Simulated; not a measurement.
# Fe2Pt3: a closer look at a trial structure, part 3 of 4

The task, for Fe2Pt3: compute bands, density of states and charges, tighten the relaxation and test it by its phonons.

DFT PBE, scalar-relativistic, plane waves, PAW.

## Step 4: Changing settings: occupations.method fermi_dirac, occupations.width 0.3

input.yaml

```yaml
crystal:
  lattice:
    - [4.293723705, -1.9397344049, -0.0027074038]
    - [4.293723705, 1.9397344049, -0.0027074038]
    - [-4.139066493, 0.0, 4.3398176957]
  atoms:
    - { symbol: Fe, position: [0.4079148647, 0.4079148647, 0.708724421], spin: 3.36 }
    - { symbol: Fe, position: [0.5920851353, 0.5920851353, 0.291275579], spin: 3.36 }
    - { symbol: Pt, position: [0.0, 0.0, 0.5], spin: 0.37 }
    - { symbol: Pt, position: [0.7992894177, 0.7992894177, 0.8849760602], spin: 0.42 }
    - { symbol: Pt, position: [0.2007105823, 0.2007105823, 0.1150239398], spin: 0.42 }
basis:
  ecutwfc: 420
kpoints:
  mp_grid: { grid: [12, 12, 10] }
hamiltonian:
  xc: pbe
scf:
  occupations: { method: fermi_dirac, width: 0.3 }
output:
  forces: true
  eigenvalues: true
  stress: true
magnetization:
  spin_polarized: true
```

Command:

```sh
dft run input.yaml --threads 4 --pin off --max-ram 8192MiB --backend cpu --events-out ev --progress --plain --runs-dir out
```

What it wrote:

```text
Warning: RAYON_NUM_THREADS=4 ignored (pool sized by the plan → 4); use --threads N
band count auto-derived: 60 (N_el = 86.0; filled up to band 43; 57 by the electrons, moments and atoms)
Engine: dft, x86_64-unknown-linux-gnu
Pseudopotentials: kind: paw
Pseudopotential: Fe, paw, valence charge 16, recommended cutoff 420 eV (normal), Fe.paw
Pseudopotential: Pt, paw, valence charge 18, recommended cutoff 420 eV (normal), Pt.paw
Functional definition: PBE
  parameter kappa = 0.804
  parameter beta = 0.06672455060314922
  exchange = pbe_x(kappa = kappa, mu = beta*pi^2/3)
  correlation = pbe_c(beta = beta)
Crystal: 5 atoms, lattice volume = 72.246 Å³
Basis set: ecut = 420 eV, 1397 PW (Γ), exchange–correlation on 64×64×90 points (8 copies of the dense FFT grid, shifted against one another)
Bands: 60, of which v1, the nominal top of the filled ones, is band 43 counted from 1 (42 counted from 0)
Symmetry: 4 space group operations
Space group: C2/m (ITA 12), of the structure as read, at distance tolerance 4.2e-5 Å
Magnetic group: BNS 12.58 (UNI 65), of the structure as read, at distance tolerance 4.2e-5 Å
k-points: 398 of 1440
Non-local potential: Fe, projectors of the file, l = 0: 3, l = 1: 2, l = 2: 3, l = 3: 1
Non-local potential: Pt, projectors of the file, l = 0: 3, l = 1: 2, l = 2: 2, l = 3: 1
PAW form: soft (Blöchl's): semilocal exchange-correlation on the pseudo side does not see the compensation charge
PAW one-centre angular grid: Fe, 590 points (default); XC on 64 Gauss nodes
PAW one-centre angular grid: Pt, 590 points (default); XC on 64 Gauss nodes
Initial density: superposition of atomic densities (chi_scale 0.1, normalization cell)
Starting moments: Σ|m| = 7.93 μB on 5 of 5 sites
Initial wavefunctions: pseudopotential atomic-orbital guess
Functional: x = pbe(κ = 0.804, μ = 0.2195149727645171), c = pbe(β = 0.06672455060314922)
SCF iter   1: F=—  HF=-46531.548925 eV  |F-HF|=—  |Δ(HF+E_count)|=         —  Δρ=4.47e-2 (↑4.47e-2 ↓4.09e-2)  dr2=5.70e0  dr2_m=1.75e-1  M=6.276 μB ∫|m|=6.431 μB  β_m=0.30  ethr=3.10e-3  ⟨swp⟩=5.3  Hψ=153409  notcnv=0  defer=189
Mixer restart at iter 1: flushing history
preconditioner: auto → Kerker (q_TF=auto, 2.809 Å⁻¹)  [metal: Δε(μ)=0.001 eV  Ē_g=10.623 eV  σ=0.300 eV  W_gap=0.00  n_scr=24 (ndim 8)  ℏωp=29.6 eV  f_vac=0.000  D(μ)=5.24/eV (n_scr^D=62)]
spin=Collinear: Kerker preconditioning applied to the charge; magnetization (m = ρ↑ − ρ↓) channel mixes plain (no charge-response kernel on spin).
SCF iter   2: F=—  HF=-46531.467744 eV  |F-HF|=—  |Δ(HF+E_count)|=   8.12e-2  Δρ=3.16e-2 (↑3.04e-2 ↓3.16e-2)  dr2=3.40e0  dr2_m=9.48e-2  M=6.230 μB ∫|m|=6.430 μB  β_m=0.65  ethr=3.10e-3  ⟨swp⟩=1.9  Hψ=59738  notcnv=0  defer=863
SCF iter   3: F=—  HF=-46531.698338 eV  |F-HF|=—  |Δ(HF+E_count)|=   2.31e-1  Δρ=1.39e-2 (↑1.39e-2 ↓9.38e-3)  dr2=1.90e-1  dr2_m=5.96e-3  M=6.155 μB ∫|m|=6.483 μB  β_m=0.61  ethr=3.10e-3  ⟨swp⟩=2.1  Hψ=77586  notcnv=0  defer=1855
SCF iter   4: F=—  HF=-46531.654715 eV  |F-HF|=—  |Δ(HF+E_count)|=   4.36e-2  Δρ=6.06e-3 (↑6.06e-3 ↓3.72e-3)  dr2=8.23e-2  dr2_m=3.22e-3  M=6.208 μB ∫|m|=6.546 μB  β_m=0.65  ethr=2.21e-4  ⟨swp⟩=2.0  Hψ=93044  notcnv=0  defer=1972
SCF iter   5: F=—  HF=-46531.657445 eV  |F-HF|=—  |Δ(HF+E_count)|=   2.73e-3  Δρ=3.83e-3 (↑2.94e-3 ↓3.83e-3)  dr2=7.95e-3  dr2_m=5.27e-3  M=6.290 μB ∫|m|=6.634 μB  β_m=0.83  ethr=9.57e-5  ⟨swp⟩=1.0  Hψ=47760  notcnv=0  defer=1960
SCF iter   6: F=—  HF=-46531.670202 eV  |F-HF|=—  |Δ(HF+E_count)|=   1.28e-2  Δρ=2.53e-3 (↑1.90e-3 ↓2.53e-3)  dr2=1.38e-2  dr2_m=1.36e-4  M=6.328 μB ∫|m|=6.680 μB  β_m=0.76  ethr=9.25e-6  ⟨swp⟩=2.1  Hψ=81845  notcnv=0  defer=1981
SCF iter   7: F=—  HF=-46531.668644 eV  |F-HF|=—  |Δ(HF+E_count)|=   1.56e-3  Δρ=7.81e-4 (↑5.39e-4 ↓7.81e-4)  dr2=1.20e-3  dr2_m=1.72e-5  M=6.347 μB ∫|m|=6.700 μB  β_m=0.88  ethr=9.25e-6  ⟨swp⟩=2.0  Hψ=66504  notcnv=0  defer=1978
SCF iter   8: F=—  HF=-46531.668496 eV  |F-HF|=—  |Δ(HF+E_count)|=   1.47e-4  Δρ=1.28e-4 (↑9.70e-5 ↓1.28e-4)  dr2=3.82e-5  dr2_m=3.39e-7  M=6.351 μB ∫|m|=6.705 μB  β_m=0.94  ethr=1.40e-6  ⟨swp⟩=1.7  Hψ=57529  notcnv=0  defer=1978
SCF iter   9: F=—  HF=-46531.668492 eV  |F-HF|=—  |Δ(HF+E_count)|=   3.95e-6  Δρ=2.72e-5 (↑9.57e-6 ↓2.72e-5)  dr2=1.08e-6  dr2_m=7.08e-8  M=6.353 μB ∫|m|=6.707 μB  β_m=0.97  ethr=4.44e-8  ⟨swp⟩=2.2  Hψ=60512  notcnv=0  defer=1978
SCF iter  10: F=—  HF=-46531.668492 eV  |F-HF|=—  |Δ(HF+E_count)|=   1.69e-7  Δρ=5.71e-6 (↑5.24e-6 ↓5.71e-6)  dr2=7.44e-8  dr2_m=3.87e-10  M=6.353 μB ∫|m|=6.707 μB  β_m=0.99  ethr=1.26e-9  ⟨swp⟩=2.1  Hψ=65874  notcnv=0  defer=1978
SCF iter  11: F=-46531.668492 eV  HF=-46531.668492 eV  |F-HF|=6.08e-9  |Δ(HF+E_count)|=   6.39e-9  Δρ=2.07e-6 (↑8.03e-7 ↓2.07e-6)  dr2=7.36e-9  dr2_m=5.42e-10  M=6.353 μB ∫|m|=6.707 μB  ethr=8.66e-11  ⟨swp⟩=8.0  Hψ=180369  notcnv=0
SCF 1 converged in 11 iterations: F = -46531.668492 eV  dr2 = 7.36e-9
SCF converged after 11 iterations
Magnetization: 6.3528 μB (46.1764 up, 39.8236 down)
Absolute magnetization: 6.7086 μB (∫|ρ↑−ρ↓|, with the PAW one-centre terms)
Spin contamination: 0.3542 ħ² per cell (⟨S²⟩ above its minimum at these occupations)
Per-site moments (μB) at R_I (Å): [(2.871647790939387, 1.097197723192864), (2.871647790939387, 1.097197723192864), (0.2156622602674468, 1.1161938683545751), (0.2433755622335553, 1.0985624300412153), (0.24337556223355508, 1.0985624300412156)]
Free energy (F): -46531.668492 eV
Harris-Foulkes:  -46531.668492 eV  (|F-HF|=6.08e-9)
Internal energy: -46530.126275 eV  (E = F + TS)
E sigma→0 (E₀):  -46530.897384 eV
Entropy (-TS):   -1.542217 eV (-308.443 meV/atom)
Fermi energy:    20.522185 eV
--- Per-component energies (eV) ---
  E_band       = -916.478317
  E_kinetic    = 2603.867901
  E_local      = -8944.309980  (includes V_loc(G=0)·N_el)
  E_nonlocal   = 1044.623120
  E_hartree    = 3528.644379
  E_xc         = -1018.733427
  E_vxc        = -1208.870348  (∫ρ·V_xc dr)
  E_paw        = -31098.275832  (= ΣΔE_a)
  E_vpaw       = -1469.078285  (= ΣTr[D̂ρ^β])
  E_aug_tail   = 0.002345  (compensation charges beyond the density's cutoff)
  E_ewald      = -12645.944782
  E_smearing   = -1.542217  (= −TS)
  E_closure    = 0.000000  (closes the sum)
  Σ components = -46531.668492   (vs F -46531.668492, Δ=0.00e0)
--- Forces (eV/Å), atoms counted from 1 ---
  atom   1  Fe    -0.05130788     0.00000000    -0.01164585
  atom   2  Fe     0.05130788    -0.00000000     0.01164585
  atom   3  Pt     0.00000000    -0.00000000     0.00000000
  atom   4  Pt    -0.08897593    -0.00000000     0.04076761
  atom   5  Pt     0.08897593     0.00000000    -0.04076761
  max |Σ_I F_I| component: 1.39e-17 eV/Å
--- Stress (GPa, compression-positive) ---
        0.165095       0.000000      -0.037672
        0.000000       0.178111       0.000000
       -0.037672       0.000000       0.735368
  P = ⅓ Tr σ = 0.3595 GPa (3.595 kbar)
--- Band table (eV; the first three rows and the last of 796) ---
  k-point 0 ↑: bands = ["-78.0922", "-78.0728", "-78.0188", "-68.3183", "-68.3071", "-34.4039", "-34.4018", "-34.3688", "-34.3524", "-34.3445", "-34.2691", "-32.4337", "-32.4217", "-32.3654", "-32.3486", "-32.3321", "-32.2263", "-32.2004", "-32.1950", "-32.1468", "10.9157", "14.8934", "15.2130", "15.3059", "15.5380", "15.6468", "15.6838", "15.8081", "16.1061", "16.4002", "16.5332", "16.5796", "17.0406", "17.2063", "17.3866", "17.4766", "18.2980", "18.4719", "18.6298", "18.7907", "18.8116", "19.0291", "19.1123", "19.6801", "19.8266", "20.3365", "23.1589", "23.5242", "24.6143", "25.1524", "29.1817", "29.3736", "29.4754", "29.7886", "29.9140", "30.1546", "30.2599", "31.5392", "31.5660", "33.8305"]
  k-point 1 ↑: bands = ["-78.0920", "-78.0728", "-78.0190", "-68.3180", "-68.3074", "-34.4046", "-34.4020", "-34.3701", "-34.3513", "-34.3423", "-34.2702", "-32.4393", "-32.4110", "-32.3785", "-32.3359", "-32.3342", "-32.2224", "-32.2006", "-32.1962", "-32.1524", "11.0178", "14.8892", "14.9763", "15.2743", "15.3431", "15.5846", "15.7932", "15.9354", "16.0647", "16.2912", "16.4609", "16.9895", "17.0110", "17.2437", "17.4877", "17.5585", "18.2721", "18.4421", "18.6224", "18.6538", "18.8772", "19.0335", "19.1576", "19.5676", "19.9156", "20.3545", "22.3859", "23.7609", "24.4047", "25.9939", "28.8743", "28.9432", "29.3478", "29.7247", "29.9961", "30.2289", "30.4317", "31.4706", "32.1713", "33.0449"]
  k-point 2 ↑: bands = ["-78.0914", "-78.0730", "-78.0194", "-68.3172", "-68.3082", "-34.4062", "-34.4025", "-34.3727", "-34.3488", "-34.3361", "-34.2734", "-32.4448", "-32.3949", "-32.3913", "-32.3442", "-32.3143", "-32.2136", "-32.2012", "-32.1994", "-32.1678", "11.3186", "14.6469", "14.8633", "14.9439", "15.2675", "15.4493", "15.5440", "15.9822", "16.2980", "16.3502", "16.6917", "16.9119", "17.0463", "17.3756", "17.5370", "18.1228", "18.2416", "18.3761", "18.6010", "18.6401", "18.8353", "18.8448", "19.4001", "19.4248", "20.0263", "20.3777", "21.3761", "23.6996", "24.3616", "27.3718", "28.2754", "28.4120", "28.6925", "29.3539", "30.0306", "30.7563", "30.7911", "31.6767", "32.6474", "33.2547"]
  k-point 397 ↓: bands = ["-77.9267", "-77.9234", "-77.8778", "-65.0462", "-65.0337", "-32.3068", "-32.1845", "-32.1767", "-32.1655", "-32.1324", "-32.0651", "-32.0471", "-32.0054", "-31.9782", "-31.1842", "-31.1669", "-31.1584", "-31.1581", "-31.1330", "-31.0916", "12.7920", "13.9471", "14.4291", "15.1271", "15.4783", "15.7260", "15.8370", "16.3016", "16.5325", "16.7803", "17.7623", "17.7949", "18.3501", "18.4856", "18.5070", "18.7474", "19.8872", "19.9943", "20.2774", "20.8537", "21.1073", "21.4426", "21.5271", "21.6684", "21.7522", "21.9046", "21.9377", "22.1232", "26.3620", "26.7719", "27.9529", "28.1510", "28.7840", "30.2014", "30.6748", "32.7729", "32.7864", "34.7071", "34.8471", "35.1156"]
```

Run time: 30 s. Hardware: 4 threads of AMD EPYC 9R45 (Zen 5), shared host; peak memory 2.3 GiB.

```
    run     ending         energy change  pressure (GPa)  gap (eV)  abs. moment (μB)  force (eV/Å)  cycles   time
 step 3  converged                     0             0.0      0.00              7.43          0.00       -  2 min
variant  converged  +12.1 meV/atom (σ→0)             0.4      0.00              6.71          0.10      11   30 s
```

Changing the smearing moves the energy by +12.1 meV/atom (σ→0 values), and the pressure goes from 0.0 to 0.4 GPa, the absolute moment goes from 7.43 to 6.71 μB and the largest force goes from 0.00 to 0.10 eV/Å. These settings are too coarse to quote as the system's properties.

[end of part 3 of 4]
